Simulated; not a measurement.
# SrTlF3: one candidate of a structure search, part 2 of 4

Aim: relax a trial structure of SrTlF3 and see where it ends.

DFT PBE, scalar-relativistic, plane waves, PAW. The steps go on from the part before.

## Step 3: A loose first relaxation

Input file input.yaml:

```yaml
crystal:
  lattice:
    - [4.23148339, 0.0, 0.0]
    - [-2.1157417, 3.66457212, 0.0]
    - [0.0, 0.0, 7.19322911]
  atoms:
    - { symbol: Sr, position: [0.66666667, 0.33333333, 0.5] }
    - { symbol: Tl, position: [0.0, 0.0, 0.0] }
    - { symbol: F, position: [0.66666667, 0.33333333, 0.0] }
    - { symbol: F, position: [0.0, 0.0, 0.43381994] }
    - { symbol: F, position: [0.0, 0.0, 0.56618006] }
basis:
  ecutwfc: 420
kpoints:
  mp_grid: { grid: [6, 6, 4] }
hamiltonian:
  xc: pbe
scf:
  occupations: { method: gaussian, width: 0.1 }
  lower_state_search: "off"
output:
  forces: true
  stress: true
  eigenvalues: true
relax:
  adjacent_minimum: "off"
  f_tol: 0.04
  max_steps: 70
  cell: { stress_tol: 0.4 }
```

Started as:

```sh
dft run input.yaml --threads 1 --pin off --max-ram 2560MiB --backend cpu --events-out ev --progress --plain --runs-dir out
```

What it wrote:

```text
Warning: RAYON_NUM_THREADS=1 ignored (pool sized by the plan → 1); use --threads N
Engine: dft, x86_64-unknown-linux-gnu
Pseudopotentials: kind: paw
Pseudopotential: Sr, paw, valence charge 10, recommended cutoff 420 eV (normal), Sr.paw
Pseudopotential: Tl, paw, valence charge 13, recommended cutoff 420 eV (normal), Tl.paw
Pseudopotential: F, paw, valence charge 7, recommended cutoff 420 eV (normal), F.paw
Functional definition: PBE
  parameter kappa = 0.804
  parameter beta = 0.06672455060314922
  exchange = pbe_x(kappa = kappa, mu = beta*pi^2/3)
  correlation = pbe_c(beta = beta)
Crystal: 5 atoms, lattice volume = 111.542 Å³
Basis set: ecut = 420 eV, 2167 PW (Γ), exchange–correlation on 60×60×100 points (8 copies of the dense FFT grid, shifted against one another)
Bands: 27, of which v1, the nominal top of the filled ones, is band 22 counted from 1 (21 counted from 0)
Symmetry: 12 space group operations
Space group: P-6m2 (ITA 187), of the structure as read, at distance tolerance 4.8e-5 Å
k-points: 21 of 144 (time reversal used)
Non-local potential: Sr, projectors of the file, l = 0: 3, l = 1: 2, l = 2: 2
Non-local potential: Tl, projectors of the file, l = 0: 2, l = 1: 2, l = 2: 2, l = 3: 1
Non-local potential: F, projectors of the file, l = 0: 2, l = 1: 2, l = 2: 1
PAW form: soft (Blöchl's): semilocal exchange-correlation on the pseudo side does not see the compensation charge
PAW one-centre angular grid: Sr, 110 points (default); XC on 64 Gauss nodes
PAW one-centre angular grid: Tl, 590 points (default); XC on 64 Gauss nodes
PAW one-centre angular grid: F, 110 points (default); XC on 64 Gauss nodes
Initial density: superposition of atomic densities (neutral atoms: chi_scale 0, normalization atom), corrected by the library's trained network
Initial wavefunctions: pseudopotential atomic-orbital guess
Functional: x = pbe(κ = 0.804, μ = 0.2195149727645171), c = pbe(β = 0.06672455060314922)
SCF iter   1: F=—  HF=-17395.194402 eV  |F-HF|=—  |Δ(HF+E_count)|=         —  Δρ=2.39e-2  dr2=2.45e0  ethr=1.77e-3  ⟨swp⟩=7.7  Hψ=3258  notcnv=0
preconditioner: auto → Resta (q_TF=auto, 2.336 Å⁻¹)  ε∞=3.5  [insulator: Δε(μ)=1.096 eV  Ē_g=13.586 eV  σ=0.100 eV  W_gap=1.00  n_scr=22 (ndim 8)  ℏωp=21.7 eV  f_vac=0.039  D(μ)=0.00/eV (n_scr^D=0)  ε∞_Penn≈3.5]
SCF iter   2: F=—  HF=-17394.659993 eV  |F-HF|=—  |Δ(HF+E_count)|=   5.34e-1  Δρ=1.42e-2  dr2=6.98e-1  ethr=1.77e-3  ⟨swp⟩=3.0  Hψ=938  notcnv=0  defer=21
SCF iter   3: F=—  HF=-17394.526202 eV  |F-HF|=—  |Δ(HF+E_count)|=   1.34e-1  Δρ=1.85e-2  dr2=2.49e-1  ethr=1.59e-3  ⟨swp⟩=3.0  Hψ=1280  notcnv=0  defer=16
SCF iter   4: F=—  HF=-17394.472972 eV  |F-HF|=—  |Δ(HF+E_count)|=   5.32e-2  Δρ=3.10e-3  dr2=3.13e-2  ethr=5.66e-4  ⟨swp⟩=2.0  Hψ=1047  notcnv=0  defer=16
SCF iter   5: F=—  HF=-17394.472627 eV  |F-HF|=—  |Δ(HF+E_count)|=   3.44e-4  Δρ=1.94e-3  dr2=1.95e-2  ethr=7.10e-5  ⟨swp⟩=1.8  Hψ=736  notcnv=0  defer=14
SCF iter   6: F=—  HF=-17394.470105 eV  |F-HF|=—  |Δ(HF+E_count)|=   2.52e-3  Δρ=9.23e-4  dr2=4.47e-3  ethr=4.43e-5  ⟨swp⟩=1.3  Hψ=586  notcnv=0  defer=14
SCF iter   7: F=—  HF=-17394.469418 eV  |F-HF|=—  |Δ(HF+E_count)|=   6.86e-4  Δρ=2.53e-4  dr2=2.39e-4  ethr=1.02e-5  ⟨swp⟩=1.9  Hψ=573  notcnv=0  defer=14
SCF iter   8: F=—  HF=-17394.469397 eV  |F-HF|=—  |Δ(HF+E_count)|=   2.14e-5  Δρ=4.39e-5  dr2=8.66e-6  ethr=5.44e-7  ⟨swp⟩=2.0  Hψ=577  notcnv=0  defer=14
SCF iter   9: F=—  HF=-17394.469227 eV  |F-HF|=—  |Δ(HF+E_count)|=   1.69e-4  Δρ=9.57e-6  dr2=1.27e-7  ethr=1.97e-8  ⟨swp⟩=2.0  Hψ=982  notcnv=0  defer=14
SCF iter  10: F=-17394.469227 eV  HF=-17394.469227 eV  |F-HF|=4.47e-9  |Δ(HF+E_count)|=   7.94e-8  Δρ=2.20e-6  dr2=1.10e-8  ethr=2.27e-10  ⟨swp⟩=11.5  Hψ=3104  notcnv=0
SCF 1 converged in 10 iterations: F = -17394.469227 eV  dr2 = 1.10e-8
relax step   1: F+E_penalty+E_count = -17394.46922745 eV  Δ(F+E_penalty+E_count) = +0.000e0 eV  max|allowed force component| = 7.565e1 eV/Å  Δτ_max = 0.0000 Å  P = +43.278 GPa  Ω = 111.542 Å³  (10 SCF iters, dr2 threshold 1.00e-7 eV, accepted)
Crystal: 5 atoms, lattice volume = 115.536 Å³
Basis set: ecut = 420 eV, 2251 PW (Γ), exchange–correlation on 60×60×100 points (8 copies of the dense FFT grid, shifted against one another)
Initial density: handed on by an earlier stage of this run
Initial wavefunctions: those handed on with the density
SCF iter   1: F=—  HF=-17413.415798 eV  |F-HF|=—  |Δ(HF+E_count)|=         —  Δρ=1.06e-1  dr2=1.71e1  ethr=3.10e-3  ⟨swp⟩=11.0  Hψ=3636  notcnv=0
preconditioner: auto → Resta (q_TF=auto, 2.323 Å⁻¹)  ε∞=3.5  [insulator: Δε(μ)=0.600 eV  Ē_g=13.339 eV  σ=0.100 eV  W_gap=1.00  n_scr=22 (ndim 8)  ℏωp=21.3 eV  f_vac=0.031  D(μ)=0.00/eV (n_scr^D=0)  ε∞_Penn≈3.5]
SCF iter   2: F=—  HF=-17410.437841 eV  |F-HF|=—  |Δ(HF+E_count)|=    2.98e0  Δρ=1.17e-1  dr2=7.15e0  ethr=3.10e-3  ⟨swp⟩=4.0  Hψ=1406  notcnv=0  defer=19
preconditioner: auto → LDOS  [metal: Δε(μ)=0.020 eV  Ē_g=11.918 eV  σ=0.100 eV  W_gap=0.11  n_scr=22 (ndim 8)  ℏωp=20.7 eV  f_vac=0.044  D(μ)=4.24/eV (n_scr^D=34)  β→1.0]
SCF iter   3: F=—  HF=-17409.637924 eV  |F-HF|=—  |Δ(HF+E_count)|=   8.00e-1  Δρ=4.40e-2  dr2=3.06e0  ethr=3.10e-3  ⟨swp⟩=2.9  Hψ=1306  notcnv=0  defer=7
SCF iter   4: F=—  HF=-17409.304283 eV  |F-HF|=—  |Δ(HF+E_count)|=   3.34e-1  Δρ=1.33e-2  dr2=9.21e-2  ethr=3.10e-3  ⟨swp⟩=2.0  Hψ=841  notcnv=0  defer=15
SCF iter   5: F=—  HF=-17409.311645 eV  |F-HF|=—  |Δ(HF+E_count)|=   7.36e-3  Δρ=4.59e-3  dr2=1.89e-2  ethr=2.09e-4  ⟨swp⟩=2.6  Hψ=800  notcnv=0  defer=2
SCF iter   6: F=—  HF=-17409.314117 eV  |F-HF|=—  |Δ(HF+E_count)|=   2.47e-3  Δρ=4.82e-3  dr2=2.60e-2  ethr=4.28e-5  ⟨swp⟩=2.0  Hψ=831  notcnv=0  defer=2
SCF iter   7: F=—  HF=-17409.313225 eV  |F-HF|=—  |Δ(HF+E_count)|=   8.92e-4  Δρ=3.27e-3  dr2=8.49e-3  ethr=4.28e-5  ⟨swp⟩=2.0  Hψ=714  notcnv=0  defer=2
SCF iter   8: F=—  HF=-17409.312866 eV  |F-HF|=—  |Δ(HF+E_count)|=   3.59e-4  Δρ=2.54e-3  dr2=5.63e-3  ethr=1.93e-5  ⟨swp⟩=1.2  Hψ=587  notcnv=0
SCF iter   9: F=—  HF=-17409.312383 eV  |F-HF|=—  |Δ(HF+E_count)|=   4.83e-4  Δρ=7.06e-4  dr2=4.54e-4  ethr=1.28e-5  ⟨swp⟩=1.2  Hψ=572  notcnv=0
SCF iter  10: F=—  HF=-17409.311883 eV  |F-HF|=—  |Δ(HF+E_count)|=   5.00e-4  Δρ=1.08e-4  dr2=9.67e-6  ethr=1.03e-6  ⟨swp⟩=1.5  Hψ=585  notcnv=0
SCF iter  11: F=-17409.311884 eV  HF=-17409.311884 eV  |F-HF|=1.95e-7  |Δ(HF+E_count)|=   8.10e-7  Δρ=1.99e-5  dr2=4.19e-7  ethr=1.14e-9  ⟨swp⟩=6.7  Hψ=3280  notcnv=0
SCF 2 converged in 11 iterations: F = -17409.311884 eV  dr2 = 4.19e-7
relax step   2: F+E_penalty+E_count = -17409.31188405 eV  Δ(F+E_penalty+E_count) = -1.484e1 eV  max|allowed force component| = 2.598e1 eV/Å  Δτ_max = 0.1954 Å  P = +17.820 GPa  Ω = 115.536 Å³  energy of the carried Pulay correction = -1.423e-2 eV  (11 SCF iters, dr2 threshold 5.00e-7 eV, accepted)
Crystal: 5 atoms, lattice volume = 121.560 Å³
Basis set: ecut = 420 eV, 2371 PW (Γ), exchange–correlation on 60×60×100 points (8 copies of the dense FFT grid, shifted against one another)
SCF iter   1: F=—  HF=-17415.456216 eV  |F-HF|=—  |Δ(HF+E_count)|=         —  Δρ=5.26e-2  dr2=3.69e0  ethr=3.10e-3  ⟨swp⟩=7.4  Hψ=2824  notcnv=0
preconditioner: auto → Resta (q_TF=auto, 2.303 Å⁻¹)  ε∞=3.7  [insulator: Δε(μ)=0.619 eV  Ē_g=12.540 eV  σ=0.100 eV  W_gap=1.00  n_scr=22 (ndim 8)  ℏωp=20.8 eV  f_vac=0.163  D(μ)=0.00/eV (n_scr^D=0)  ε∞_Penn≈3.7]
SCF iter   2: F=—  HF=-17414.505077 eV  |F-HF|=—  |Δ(HF+E_count)|=   9.51e-1  Δρ=2.82e-2  dr2=4.62e-1  ethr=3.10e-3  ⟨swp⟩=2.5  Hψ=1280  notcnv=0  defer=19
SCF iter   3: F=—  HF=-17414.404124 eV  |F-HF|=—  |Δ(HF+E_count)|=   1.01e-1  Δρ=1.01e-2  dr2=1.86e-1  ethr=1.05e-3  ⟨swp⟩=2.1  Hψ=1264  notcnv=0  defer=17
SCF iter   4: F=—  HF=-17414.379657 eV  |F-HF|=—  |Δ(HF+E_count)|=   2.45e-2  Δρ=4.93e-3  dr2=1.80e-2  ethr=4.23e-4  ⟨swp⟩=2.5  Hψ=1047  notcnv=0  defer=17
SCF iter   5: F=—  HF=-17414.385586 eV  |F-HF|=—  |Δ(HF+E_count)|=   5.93e-3  Δρ=3.11e-3  dr2=1.05e-2  ethr=4.09e-5  ⟨swp⟩=2.0  Hψ=1231  notcnv=0  defer=17
SCF iter   6: F=—  HF=-17414.385526 eV  |F-HF|=—  |Δ(HF+E_count)|=   5.97e-5  Δρ=1.68e-3  dr2=3.64e-3  ethr=2.38e-5  ⟨swp⟩=2.0  Hψ=729  notcnv=0  defer=19
SCF iter   7: F=—  HF=-17414.385627 eV  |F-HF|=—  |Δ(HF+E_count)|=   1.01e-4  Δρ=1.43e-4  dr2=3.62e-5  ethr=8.28e-6  ⟨swp⟩=2.0  Hψ=783  notcnv=0  defer=17
SCF iter   8: F=—  HF=-17414.384238 eV  |F-HF|=—  |Δ(HF+E_count)|=   1.39e-3  Δρ=7.00e-5  dr2=7.65e-6  ethr=8.23e-8  ⟨swp⟩=2.0  Hψ=996  notcnv=0  defer=17
SCF iter   9: F=—  HF=-17414.384246 eV  |F-HF|=—  |Δ(HF+E_count)|=   7.70e-6  Δρ=3.02e-5  dr2=1.29e-6  ethr=1.74e-8  ⟨swp⟩=2.0  Hψ=765  notcnv=0  defer=17
SCF iter  10: F=-17414.384246 eV  HF=-17414.384246 eV  |F-HF|=1.40e-8  |Δ(HF+E_count)|=   6.27e-8  Δρ=3.54e-6  dr2=1.22e-8  ethr=1.14e-9  ⟨swp⟩=11.1  Hψ=2860  notcnv=0
SCF 3 converged in 10 iterations: F = -17414.384246 eV  dr2 = 1.22e-8
relax step   3: F+E_penalty+E_count = -17414.38424579 eV  Δ(F+E_penalty+E_count) = -5.072e0 eV  max|allowed force component| = 1.521e1 eV/Å  Δτ_max = 0.0834 Å  P = +8.115 GPa  Ω = 121.560 Å³  energy of the carried Pulay correction = -3.477e-2 eV  (10 SCF iters, dr2 threshold 5.00e-7 eV, accepted)
[... from here on, the SCF cycles and remarks between the steps are left out ...]
relax step   4: F+E_penalty+E_count = -17417.68790477 eV  Δ(F+E_penalty+E_count) = -3.304e0 eV  max|allowed force component| = 3.291e0 eV/Å  Δτ_max = 0.1521 Å  P = +1.857 GPa  Ω = 119.259 Å³  energy of the carried Pulay correction = -2.705e-2 eV  (9 SCF iters, dr2 threshold 5.00e-7 eV, accepted)
relax step   5: F+E_penalty+E_count = -17417.99155949 eV  Δ(F+E_penalty+E_count) = -3.037e-1 eV  max|allowed force component| = 1.864e0 eV/Å  Δτ_max = 0.0485 Å  P = +1.529 GPa  Ω = 117.737 Å³  energy of the carried Pulay correction = -2.186e-2 eV  (7 SCF iters, dr2 threshold 5.00e-7 eV, accepted)
relax step   6: F+E_penalty+E_count = -17418.15848108 eV  Δ(F+E_penalty+E_count) = -1.669e-1 eV  max|allowed force component| = 6.332e-1 eV/Å  Δτ_max = 0.0622 Å  P = +1.314 GPa  Ω = 116.201 Å³  energy of the carried Pulay correction = -1.655e-2 eV  (7 SCF iters, dr2 threshold 5.00e-7 eV, accepted)
relax step   7: F+E_penalty+E_count = -17418.18469155 eV  Δ(F+E_penalty+E_count) = -2.621e-2 eV  max|allowed force component| = 2.195e-1 eV/Å  Δτ_max = 0.0272 Å  P = +0.957 GPa  Ω = 116.311 Å³  energy of the carried Pulay correction = -1.693e-2 eV  (6 SCF iters, dr2 threshold 5.00e-7 eV, accepted)
relax step   8: F+E_penalty+E_count = -17418.19473341 eV  Δ(F+E_penalty+E_count) = -1.004e-2 eV  max|allowed force component| = 2.715e-2 eV/Å  Δτ_max = 0.0228 Å  P = +0.017 GPa  Ω = 117.984 Å³  energy of the carried Pulay correction = -2.270e-2 eV  (7 SCF iters, dr2 threshold 5.00e-7 eV, accepted)
relax step   9: F+E_penalty+E_count = -17418.26190825 eV  Δ(F+E_penalty+E_count) = -6.717e-2 eV  max|allowed force component| = 2.805e-2 eV/Å  Δτ_max = 0.0000 Å  P = +0.581 GPa  Ω = 117.984 Å³  stress off target by 1.51e0 GPa  SCF on the basis re-selected at this cell (its energy is not comparable with the rows above)  (7 SCF iters)
relax step  10: F+E_penalty+E_count = -17418.27302557 eV  Δ(F+E_penalty+E_count) = -1.112e-2 eV  max|allowed force component| = 1.700e-2 eV/Å  Δτ_max = 0.0123 Å  P = +0.408 GPa  Ω = 119.391 Å³  energy of the carried Pulay correction = -3.099e-3 eV  (6 SCF iters, dr2 threshold 5.00e-7 eV, accepted)
relax step  11: F+E_penalty+E_count = -17418.27547414 eV  Δ(F+E_penalty+E_count) = -2.449e-3 eV  max|allowed force component| = 1.140e-2 eV/Å  Δτ_max = 0.0162 Å  P = +0.063 GPa  Ω = 121.700 Å³  energy of the carried Pulay correction = -8.654e-3 eV  (7 SCF iters, dr2 threshold 5.00e-7 eV, accepted)
relax step  12: F+E_penalty+E_count = -17418.28741962 eV  Δ(F+E_penalty+E_count) = -1.195e-2 eV  max|allowed force component| = 9.557e-3 eV/Å  Δτ_max = 0.0000 Å  P = +0.151 GPa  Ω = 121.700 Å³  stress off target by 4.03e-1 GPa  SCF on the basis re-selected at this cell (its energy is not comparable with the rows above)  (6 SCF iters)
relax step  13: F+E_penalty+E_count = -17418.28704273 eV  Δ(F+E_penalty+E_count) = +3.769e-4 eV  max|allowed force component| = 4.096e-3 eV/Å  Δτ_max = 0.0102 Å  P = +0.021 GPa  Ω = 123.024 Å³  energy of the carried Pulay correction = -2.790e-3 eV  (6 SCF iters, dr2 threshold 4.06e-7 eV, accepted)
iter 1 solved again at ethr=1.55e-6 eV; its pass at ethr=3.10e-3 eV (dr2=6.82e-4 eV) is discarded
SCF iter   1: F=—  HF=-17418.290138 eV  |F-HF|=—  |Δ(HF+E_count)|=         —  Δρ=1.19e-4  dr2=2.90e-6  ethr=1.55e-6  ⟨swp⟩=3.0  Hψ=4671  notcnv=0
eigensolver tolerance schedule: the retry pair's looser diagonalisation over-reported the residual by 234.33 of it (diagonalisation noise at 0.13 of the residual, at the tolerance the schedule requests for it); recorded, not acted on — ethr = c·dr2/N_el stays at c = 1.0e-1
preconditioner: auto → Resta (q_TF=auto, 2.299 Å⁻¹)  ε∞=3.5  [insulator: Δε(μ)=0.843 eV  Ē_g=13.835 eV  σ=0.100 eV  W_gap=1.00  n_scr=24 (ndim 8)  ℏωp=21.7 eV  f_vac=0.252  D(μ)=0.00/eV (n_scr^D=0)  ε∞_Penn≈3.5]
SCF iter   2: F=—  HF=-17418.290024 eV  |F-HF|=—  |Δ(HF+E_count)|=   1.14e-4  Δρ=5.37e-5  dr2=1.12e-6  ethr=6.59e-9  ⟨swp⟩=2.3  Hψ=1055  notcnv=0
SCF iter   3: F=—  HF=-17418.290028 eV  |F-HF|=—  |Δ(HF+E_count)|=   4.03e-6  Δρ=2.65e-5  dr2=1.99e-7  ethr=2.55e-9  ⟨swp⟩=2.0  Hψ=752  notcnv=0
SCF iter   4: F=—  HF=-17418.290029 eV  |F-HF|=—  |Δ(HF+E_count)|=   1.07e-6  Δρ=2.55e-6  dr2=1.95e-8  ethr=4.52e-10  ⟨swp⟩=2.0  Hψ=1008  notcnv=0
SCF iter   5: F=—  HF=-17418.290029 eV  |F-HF|=—  |Δ(HF+E_count)|=   2.43e-8  Δρ=4.08e-6  dr2=1.37e-8  ethr=4.44e-11  ⟨swp⟩=2.0  Hψ=966  notcnv=0
SCF iter   6: F=-17418.290029 eV  HF=-17418.290029 eV  |F-HF|=1.31e-10  |Δ(HF+E_count)|=   1.08e-9  Δρ=8.01e-7  dr2=4.71e-10  ethr=7.27e-12  ⟨swp⟩=3.2  Hψ=2524  notcnv=0
SCF 14 converged in 6 iterations: F = -17418.290029 eV  dr2 = 4.71e-10
relax step  14: F+E_penalty+E_count = -17418.29002878 eV  Δ(F+E_penalty+E_count) = -2.986e-3 eV  max|allowed force component| = 3.448e-3 eV/Å  Δτ_max = 0.0000 Å  P = +0.038 GPa  Ω = 123.024 Å³  stress off target by 1.58e-1 GPa  SCF on the basis re-selected at this cell (its energy is not comparable with the rows above)  (6 SCF iters)
basis re-selected at this cell: Δ(F+E_penalty+E_count) = -2.986e-3 eV, ΔP = +0.017 GPa vs the last step (what re-selecting the basis moved, of the pressure what is left beyond the Pulay correction that the steps carried, after the strain that the cell walked since its last selection, with what the two solves' SCF thresholds leave and, on support functions, any second-order correction that the steps lacked; it is no measure of the basis error at this ecutwfc). This SCF's stress stands 1.58e-1 GPa from its target on what of the cell is left free (relax.cell.stress_tol is 4.00e-1 GPa) and its largest allowed force component is 3.45e-3 eV/Å (relax.f_tol is 4.00e-2 eV/Å): within both
SCF converged after 6 iterations
Free energy (F): -17418.290029 eV
Harris-Foulkes:  -17418.290029 eV  (|F-HF|=1.31e-10)
Internal energy: -17418.290029 eV  (E = F + TS)
E sigma→0 (E₀):  -17418.290029 eV
Fermi energy:    5.035634 eV
--- Per-component energies (eV) ---
  E_band       = -299.604211
  E_kinetic    = 1195.193729
  E_local      = -4096.700681  (includes V_loc(G=0)·N_el)
  E_nonlocal   = 739.699195
  E_hartree    = 1491.133827
  E_xc         = -644.829005
  E_vxc        = -612.158690  (∫ρ·V_xc dr)
  E_paw        = -13457.868681  (= ΣΔE_a)
  E_vpaw       = -507.912456  (= ΣTr[D̂ρ^β])
  E_aug_tail   = 0.006185  (compensation charges beyond the density's cutoff)
  E_ewald      = -2644.924600
  E_smearing   = -0.000000  (= −TS)
  E_closure    = 0.000000  (closes the sum)
  Σ components = -17418.290029   (vs F -17418.290029, Δ=0.00e0)
--- Forces (eV/Å), atoms counted from 1 ---
  atom   1  Sr     0.00000000     0.00000000     0.00000000
  atom   2  Tl     0.00000000    -0.00000000     0.00000000
  atom   3  F      0.00000000    -0.00000000    -0.00000000
  atom   4  F      0.00000000    -0.00000000     0.00344772
  atom   5  F      0.00000000    -0.00000000    -0.00344772
  max |Σ_I F_I| component: 6.01e-17 eV/Å
--- Stress (GPa, compression-positive) ---
       -0.022017       0.000000       0.000000
        0.000000      -0.022017       0.000000
       -0.000000       0.000000       0.158292
  P = ⅓ Tr σ = 0.0381 GPa (0.381 kbar)
--- Band table (eV; the first three rows and the last of 21) ---
  k-point 0: bands = ["-31.8443", "-18.7652", "-18.4496", "-17.5387", "-13.7088", "-13.7088", "-13.6628", "-5.2808", "-5.2808", "-5.0394", "-5.0378", "-5.0378", "-1.1262", "-0.5663", "-0.5663", "-0.1100", "-0.1100", "0.5299", "1.0590", "1.2296", "1.3181", "1.3181", "5.8314", "7.5298", "8.2770", "9.0606", "9.0606"]
  k-point 1: bands = ["-31.8443", "-18.7647", "-18.4501", "-17.5386", "-13.7088", "-13.7088", "-13.6628", "-5.2808", "-5.2808", "-5.0378", "-5.0378", "-5.0353", "-1.0977", "-0.5638", "-0.5638", "-0.1133", "-0.1133", "0.3155", "0.9868", "1.3184", "1.3184", "1.5315", "5.6247", "7.7864", "8.5221", "9.0609", "9.0609"]
  k-point 2: bands = ["-31.8443", "-18.7642", "-18.4507", "-17.5386", "-13.7088", "-13.7088", "-13.6628", "-5.2808", "-5.2808", "-5.0378", "-5.0378", "-5.0312", "-1.0654", "-0.5612", "-0.5612", "-0.1164", "-0.1164", "0.1482", "0.9714", "1.3188", "1.3188", "1.7287", "5.4521", "7.9158", "9.0613", "9.0613", "9.2628"]
  k-point 20: bands = ["-31.8211", "-18.8929", "-18.3832", "-17.4862", "-13.8708", "-13.7731", "-13.6227", "-5.1642", "-5.1219", "-5.0792", "-5.0147", "-4.7758", "-1.2079", "-0.8115", "-0.6765", "-0.4628", "-0.3987", "-0.0190", "0.2490", "1.0560", "1.3061", "4.6092", "6.7936", "8.5214", "8.5945", "9.0109", "9.0145"]
--- Relaxed structure (11 steps of the walk, 11 accepted, 3 SCFs on fresh bases) ---
  F+E_penalty+E_count = -17418.29002878 eV   max|allowed force component| = 3.448e-3 eV/Å   (the final SCF, on the basis selected at the relaxed cell)
  cell:  # Å, volume = 123.0238 Å³
    - [4.1174464148855385, 2.8089544476110834e-9, 0.0]
    - [-2.058723209875395, 3.565813192607561, 0.0]
    - [0.0, 0.0, 8.379198467742144]
  atoms:
    - { symbol: Sr, position: [0.6666666666666665, 0.3333333333333332, 0.49999999999999994] }
    - { symbol: Tl, position: [4.440892102636529e-17, 7.401487010056848e-18, 7.717139323991005e-19] }
    - { symbol: F, position: [0.6666666666666665, 0.3333333333333332, 7.717139323991005e-19] }
    - { symbol: F, position: [4.440892102636528e-17, 7.401487010056835e-18, 0.3569603968538545] }
    - { symbol: F, position: [4.440892102636528e-17, 7.40148701005683e-18, 0.6430396031461454] }
```

It took 51 s on 1 thread of Intel Xeon 6975P-C (Granite Rapids), shared host; peak memory 0.45 GiB.

Relaxation path:

```
step  energy from step 1 (eV/cell)  largest force component (eV/Å)  pressure (GPa)  volume (Å³)
   1                        0.0000                         75.6527           43.28       111.54
   2                      -14.8427                         25.9763           17.82       115.54
   3                      -19.9150                         15.2058            8.12       121.56
   4                      -23.2187                          3.2911            1.86       119.26
   5                      -23.5223                          1.8642            1.53       117.74
   6                      -23.6893                          0.6332            1.31       116.20
   7                      -23.7155                          0.2195            0.96       116.31
   8                      -23.7255                          0.0272            0.02       117.98
   9                      -23.7927                          0.0280            0.58       117.98
  10                      -23.8038                          0.0170            0.41       119.39
  11                      -23.8062                          0.0114            0.06       121.70
  12                      -23.8182                          0.0096            0.15       121.70
  13                      -23.8178                          0.0041            0.02       123.02
  14                      -23.8208                          0.0034            0.04       123.02
```

Step 1 is the start. Steps 9, 12, 14 each repeat the geometry before them on a plane-wave basis chosen anew, so the energy can jump there without any move.

|  | before | after | change |
| --- | --- | --- | --- |
| a (Å) | 4.231 | 4.117 | -2.7 % |
| b (Å) | 4.231 | 4.117 | -2.7 % |
| c (Å) | 7.193 | 8.379 | +16.5 % |
| volume (Å³/atom) | 22.31 | 24.60 | +10.3 % |
| shortest distance (Å) | 0.952 | 2.377 | +149.7 % |
| space group (0.01 Å) | P-6m2 | P-6m2 | same |

Forces and stress were held to the start's 12 operations: a distortion of lower symmetry was not tested.

(Part 2 of 4 ends here.)
